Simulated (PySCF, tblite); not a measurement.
**C4H8BrGeN: geometry, infrared bands and NMR shifts**

Wanted: the infrared bands and NMR shifts of C4H8BrGeN (`C[N]1CC=[CH][Ge@H]1[Br]`), by calculation.

The runs use tblite 0.8.0 and PySCF 2.14.0, with density-fitted response routines of our own; the level of theory stands in each step. All values are computed, except where a source is named. Atoms are numbered from 0 throughout.

### Step 1. The molecule as given

15 atoms, charge 0, multiplicity 1; geometry from: force field or distance geometry start.

Bonds of the start (Å): C0–N1 1.43, N1–C2 1.43, C2–C3 1.43, C3–C4 1.33, C4–Ge5 1.96, Ge5–Br6 2.29, Ge5–N1 1.90, C0–H7 1.10, C0–H8 1.13, C0–H9 1.11, C2–H10 1.14, C2–H11 1.12, C3–H12 1.11, C4–H13 1.06, Ge5–H14 1.52.

### Step 2. Optimising the geometry with GFN2-xTB

Job settings and geometry (Å):

```
{"job": {"kind": "relax", "xc": "GFN2-xTB", "basis": "xTB"}, "charge": 0, "multiplicity": 1}
C     -1.588300    -0.913100    -0.033400
N     -0.810300     0.154000    -0.573400
C      0.466400    -0.209500    -1.117000
C      1.511200    -0.427600    -0.168000
C      1.454500     0.240400     0.982100
Ge    -0.170700     1.316500     0.791200
Br     0.201200     3.368800    -0.158100
H     -1.270900    -1.304600     0.943800
H     -2.623400    -0.495100     0.154900
H     -1.759600    -1.750500    -0.742600
H      0.767900     0.682200    -1.755200
H      0.384700    -1.033300    -1.869400
H      2.347800    -1.145800    -0.326700
H      2.122700     0.227600     1.804600
H     -1.037800     1.298100     2.045300
```

Started as:

```
$ OMP_NUM_THREADS=1 python probes_run.py task.json out
```

This one command runs all jobs of the session in turn.

The program printed:

```text
step      E/eV     max force
  0    -586.91002    3.611
  1    -587.15523    0.873
  2    -587.17945    0.507
  3    -587.20331    0.428
  4    -587.22768    0.396
  5    -587.25056    0.344
  6    -587.27012    0.382
  7    -587.29237    0.449
  8    -587.31167    0.370
  9    -587.32626    0.265
 10    -587.33539    0.226
 11    -587.34233    0.194
 12    -587.34764    0.196
 13    -587.35192    0.175
 14    -587.35589    0.169
 15    -587.35947    0.169
 16    -587.36283    0.159
 17    -587.36625    0.142
 18    -587.36987    0.170
 19    -587.37370    0.168
 20    -587.37782    0.223
 21    -587.38258    0.273
 22    -587.38850    0.245
 23    -587.39528    0.230
 24    -587.40201    0.221
 25    -587.40848    0.202
 26    -587.41575    0.219
 27    -587.42422    0.238
 28    -587.43144    0.219
 29    -587.43572    0.156
 30    -587.43726    0.294
 31    -587.44124    0.207
 32    -587.44452    0.151
 33    -587.45106    0.159
 34    -587.45358    0.170
 35    -587.45778    0.167
 36    -587.46169    0.131
 37    -587.46593    0.153
 38    -587.46938    0.183
 39    -587.47198    0.227
 40    -587.47484    0.173
 41    -587.47787    0.144
 42    -587.48519    0.206
 43    -587.48842    0.225
 44    -587.49565    0.251
 45    -587.50007    0.147
 46    -587.50251    0.250
 47    -587.50711    0.174
 48    -587.51143    0.154
 49    -587.52155    0.237
 50    -587.52844    0.301
 51    -587.53681    0.294
 52    -587.53216    0.829
 53    -587.55838    0.262
 54    -587.56812    0.275
 55    -587.57991    0.656
 56    -587.59529    0.262
 57    -587.60595    0.251
 58    -587.62390    0.605
 59    -587.64157    0.226
 60    -587.64977    0.206
 61    -587.65950    0.307
 62    -587.66626    0.232
 63    -587.67403    0.172
 64    -587.67894    0.249
 65    -587.68173    0.150
 66    -587.68369    0.098
 67    -587.68522    0.094
 68    -587.68645    0.091
 69    -587.68745    0.117
 70    -587.68864    0.110
 71    -587.69002    0.092
 72    -587.69107    0.062
 73    -587.69157    0.052
 74    -587.69181    0.037
 75    -587.69199    0.029
 76    -587.69214    0.022
 77    -587.69228    0.028
 78    -587.69242    0.031
 79    -587.69261    0.033
 80    -587.69287    0.039
 81    -587.69317    0.043
 82    -587.69352    0.047
 83    -587.69392    0.054
 84    -587.69441    0.058
 85    -587.69497    0.076
 86    -587.69546    0.070
 87    -587.69577    0.040
 88    -587.69593    0.031
 89    -587.69609    0.035
 90    -587.69631    0.062
 91    -587.69659    0.070
 92    -587.69684    0.050
 93    -587.69703    0.034
 94    -587.69720    0.040
 95    -587.69744    0.057
 96    -587.69775    0.076
 97    -587.69807    0.064
 98    -587.69832    0.036
 99    -587.69850    0.030
100    -587.69865    0.028
101    -587.69875    0.022
102    -587.69882    0.020
103    -587.69887    0.022
104    -587.69892    0.024
105    -587.69899    0.024
106    -587.69904    0.016
107    -587.69910    0.014
108    -587.69915    0.019
109    -587.69920    0.017
110    -587.69923    0.018
111    -587.69926    0.018
112    -587.69929    0.017
113    -587.69934    0.016
114    -587.69938    0.018
115    -587.69941    0.011
116    -587.69942    0.009
```

The steps of the relaxation: (not every step is listed)

```csv
step,energy from step 0 (eV),largest force (eV/Å)
0,0.0000,3.6105
1,-0.2452,0.8733
2,-0.2694,0.5067
3,-0.2933,0.4278
4,-0.3177,0.3956
5,-0.3405,0.3436
6,-0.3601,0.3816
7,-0.3823,0.4489
8,-0.4017,0.3696
18,-0.4598,0.1701
28,-0.5214,0.2192
38,-0.5594,0.1830
48,-0.6014,0.1538
58,-0.7139,0.6052
68,-0.7764,0.0906
78,-0.7824,0.0310
88,-0.7859,0.0307
98,-0.7883,0.0357
108,-0.7891,0.0188
111,-0.7892,0.0180
112,-0.7893,0.0166
113,-0.7893,0.0156
114,-0.7894,0.0178
115,-0.7894,0.0114
116,-0.7894,0.0094
```

Close pairs (by a distance rule), those that changed most:

```csv
bond,before (Å),after (Å),change (Å)
N1–Ge5,1.903,1.809,-0.094
C2–C3,1.428,1.493,+0.065
C0–H8,1.132,1.090,-0.042
C2–H10,1.137,1.101,-0.036
C3–H12,1.114,1.081,-0.033
Ge5–Br6,2.292,2.319,+0.027
C2–H11,1.119,1.100,-0.019
C4–H13,1.060,1.076,+0.016
```

The end geometry stands in the next job.

### Step 3. Infrared spectrum with GFN2-xTB

Job settings and geometry (Å):

```
{"job": {"kind": "ir", "xc": "GFN2-xTB", "basis": "xTB"}, "charge": 0, "multiplicity": 1}
C     -1.864291    -0.584866    -0.491372
N     -0.562652    -0.218526     0.005852
C      0.559360    -0.826827    -0.669038
C      1.836316    -0.282984    -0.119202
C      1.789575     0.682095     0.791287
Ge    -0.078129     1.138326     1.100099
Br    -0.703503     3.235710     0.334448
H     -2.004609    -1.669811    -0.437311
H     -2.627065    -0.105561     0.121519
H     -2.010295    -0.270450    -1.532609
H      0.526522    -0.642020    -1.754038
H      0.535230    -1.917332    -0.530274
H      2.755595    -0.708640    -0.495973
H      2.662184     1.134917     1.228455
H     -0.818651     1.043960     2.426245
```

The program printed:

```text
mode    cm-1     km/mol
  1      59.7      2.38
  2      74.9      3.97
  3     114.8     13.13
  4     139.4      3.94
  5     212.1      8.98
  6     253.8     14.94
  7     266.6     13.02
  8     349.8     13.65
  9     367.5     41.11
 10     523.2     40.78
 11     525.6    111.69
 12     578.9      0.30
 13     667.8    147.43
 14     691.0    117.53
 15     731.6     11.79
 16     895.1      0.28
 17     956.9      1.41
 18     971.6      0.82
 19    1021.8     42.43
 20    1100.6      2.45
 21    1111.1      1.54
 22    1163.1      1.54
 23    1195.2     52.86
 24    1214.7     47.91
 25    1257.6      2.35
 26    1316.7      7.65
 27    1425.5      0.49
 28    1466.8      9.20
 29    1479.1      3.65
 30    1503.4      4.81
 31    1630.2     36.83
 32    1812.8    355.07
 33    2830.0     52.74
 34    2878.7     68.37
 35    2889.6     53.43
 36    2929.7     76.36
 37    3001.3     24.52
 38    3059.5     38.45
 39    3100.5     24.78
```

Which atoms move in the most intense modes:

```csv
cm⁻¹,km/mol,atoms
526,111.7,"H14 71 %, Ge5 11 %"
668,147.4,H14 82 %
691,117.5,"H13 38 %, H12 25 %, H14 13 %"
1195,52.9,"N1 41 %, C0 23 %"
1813,355.1,H14 98 %
2879,68.4,"H11 67 %, H10 28 %"
2890,53.4,"H9 79 %, H7 12 %"
2930,76.4,"H7 82 %, H9 13 %"
```

### Step 4. Nuclear shieldings: PBE0/pcSseg-1

Same as in step 3 but for these lines:

```diff
@@ -1,2 +1,2 @@
-{"job": {"kind": "ir", "xc": "GFN2-xTB", "basis": "xTB"}, "charge": 0, "multiplicity": 1}
+{"job": {"kind": "nmr", "xc": "PBE0", "basis": "pcSseg-1"}, "charge": 0, "multiplicity": 1}
 C     -1.864291    -0.584866    -0.491372
```

With the program's defaults for keys left out, this is: GIAO PBE0/pcSseg-1 NMR shielding, non-relativistic, gas phase.

The program printed:

```text
coarse grid: 60368 points
cycle   1  E = -4861.7531348723  dE = -9.755e-01  |g| = 1.151e+00  |ddm| = 3.790e+00
cycle   2  E = -4861.7003112904  dE =  5.282e-02  |g| = 1.096e+00  |ddm| = 1.214e+00
cycle   3  E = -4861.8361347976  dE = -1.358e-01  |g| = 2.432e-01  |ddm| = 8.905e-01
cycle   4  E = -4861.8452465596  dE = -9.112e-03  |g| = 8.284e-02  |ddm| = 2.367e-01
cycle   5  E = -4861.8465377844  dE = -1.291e-03  |g| = 1.995e-02  |ddm| = 8.179e-02
cycle   6  E = -4861.8466070161  dE = -6.923e-05  |g| = 3.047e-03  |ddm| = 1.759e-02
cycle   7  E = -4861.8466082147  dE = -1.199e-06  |g| = 1.665e-03  |ddm| = 3.820e-03
final grid: 124912 points
cycle   8  E = -4861.8465714950  dE =  1.435e-06  |g| = 2.921e-03  |ddm| = 4.012e-03
cycle   9  E = -4861.8465665060  dE =  4.989e-06  |g| = 5.262e-03  |ddm| = 6.647e-03
cycle  10  E = -4861.8465737138  dE = -7.208e-06  |g| = 1.982e-04  |ddm| = 4.255e-03
cycle  11  E = -4861.8465737227  dE = -8.952e-09  |g| = 2.365e-05  |ddm| = 2.073e-04
cycle  12  E = -4861.8465737228  dE = -7.003e-11  |g| = 8.441e-06  |ddm| = 2.634e-05
converged SCF energy = -4861.8465737228

GIAO shielding tensors (ppm)
atom      isotropic    diamagn.    paramagn.     s11        s22        s33       span
  0 C      149.711     242.061     -92.351    124.566    138.629    185.937     61.371
  1 N      215.463     332.478    -117.015    192.466    213.776    240.146     47.679
  2 C      122.429     245.833    -123.404    104.739    108.671    153.876     49.138
  3 C       29.503     255.981    -226.478    -92.252     34.988    145.774    238.027
  4 C       54.357     259.849    -205.493    -47.073     54.535    155.608    202.681
  5 Ge    1274.353    2755.395   -1481.043   1174.305   1272.349   1376.404    202.099
  6 Br    2536.653    3124.889    -588.236   2311.004   2439.783   2859.172    548.169
  7 H       28.843      28.604       0.240     23.947     25.841     36.741     12.794
  8 H       28.482      28.963      -0.481     22.889     27.373     35.183     12.294
  9 H       28.805      28.650       0.155     23.959     26.337     36.121     12.162
 10 H       27.936      30.149      -2.213     24.160     25.455     34.193     10.034
 11 H       27.952      29.890      -1.938     23.217     25.656     34.983     11.766
 12 H       24.425      29.831      -5.406     22.943     23.905     26.428      3.485
 13 H       25.352      30.450      -5.098     23.603     25.575     26.878      3.275
 14 H       24.820      27.812      -2.993     16.691     20.865     36.904     20.212
```

Wall time 77 s (1 thread of Arm Neoverse N1, shared host); peak memory 1 GiB.

The references, computed at this level on geometries of the same kind, shield at (ppm): 1H TMS 31.72, 13C TMS 186.9, 15N NH3 267.7, 73Ge GeMe4 1331, 79Br HBr 2622. Their shielding less the atom's gives the shift. The references are single molecules in the gas phase, so shifts against H2O, NH3, PH3, H3PO4 or CFCl3 are not on the usual liquid scales and can be off by tens of ppm. Atoms listed in one row are averaged.

```csv
atoms,environment,σ (ppm),δ (ppm)
C3,alkene CH,29.5,157.4
C4,alkene CH,54.4,132.6
C2,allylic sp3 CH2 bonded to N,122.4,64.5
C0,methyl carbon bonded to N,149.7,37.2
H12,hydrogen on an alkene CH,24.43,7.29
H14,"hydrogen on a germanium bonded to C, Br, N, in a 5-membered ring",24.82,6.90
H13,hydrogen on an alkene CH,25.35,6.37
H10,hydrogen on an allylic sp3 CH2 bonded to N,27.94,3.78
H11,hydrogen on an allylic sp3 CH2 bonded to N,27.95,3.77
"H7, H8, H9",hydrogen on a methyl carbon bonded to N,28.71,3.01
N1,"nitrogen bonded to 2 C, Ge, in a 5-membered ring",215.5,52.3
Ge5,"germanium bonded to C, Br, N, H, in a 5-membered ring",1274,57
Br6,bromine bonded to Ge,2537,85
```

Charges from the same density, by scheme (e):

```csv
atoms,Mulliken,IAO,Hirshfeld,ESP fit
C0,-0.03,-0.30,-0.07,-0.53
N1,-0.92,-0.46,-0.17,-0.11
C2,0.11,-0.15,-0.03,0.08
C3,-0.13,-0.11,-0.03,-0.24
C4,-0.41,-0.41,-0.14,-0.26
Ge5,0.98,0.82,0.38,0.30
Br6,-0.40,-0.31,-0.19,-0.21
```

Mayer bond orders: C0–N1 0.96, N1–C2 0.94, C2–C3 1.06, C3–C4 1.83, C4–Ge5 0.91, Ge5–Br6 0.86, Ge5–N1 0.88.

Ring of atoms N1, C2, C3, C4, Ge5: NICS(0) -4.8, NICS(1) -3.7, NICS(1)zz -4.0 ppm (means of both faces).

### Step 5. Summary of results

| quantity | value |
| --- | --- |
| strongest single infrared mode (GFN2-xTB) | 1813 cm⁻¹, 355 km/mol |
| zero-point energy (GFN2-xTB) | 68.3 kcal/mol |
| 13C shifts against TMS (PBE0/pcSseg-1) | 157.4, 132.6, 64.5, 37.2 ppm |
| 1H shifts against TMS (PBE0/pcSseg-1, means over atoms taken as alike) | 7.29, 6.90, 6.37, 3.78, 3.77, 3.01 ppm |
| 15N shifts against NH3 (PBE0/pcSseg-1) | 52.3 ppm |
| 73Ge shifts against GeMe4 (PBE0/pcSseg-1) | 57 ppm |
| 79Br shifts against HBr (PBE0/pcSseg-1) | 85 ppm |

In words: Relaxing lowered the energy by 0.789 eV in 116 steps; the close pair that moved most is N1–Ge5, from 1.903 to 1.809 Å. All 39 modes are real, so the xTB geometry is a minimum. The strongest single mode, at 1813 cm⁻¹, moves mainly H14. GFN2-xTB is a fitted tight-binding method: band positions and strengths are rough. Its intensities can rank the bands wrongly. At PBE0/pcSseg-1: The widest tensor belongs to Br6: span 548 ppm, with a paramagnetic part of -588 ppm. Spin-orbit coupling is left out, which matters for shieldings and couplings at and beside the heavy atoms.
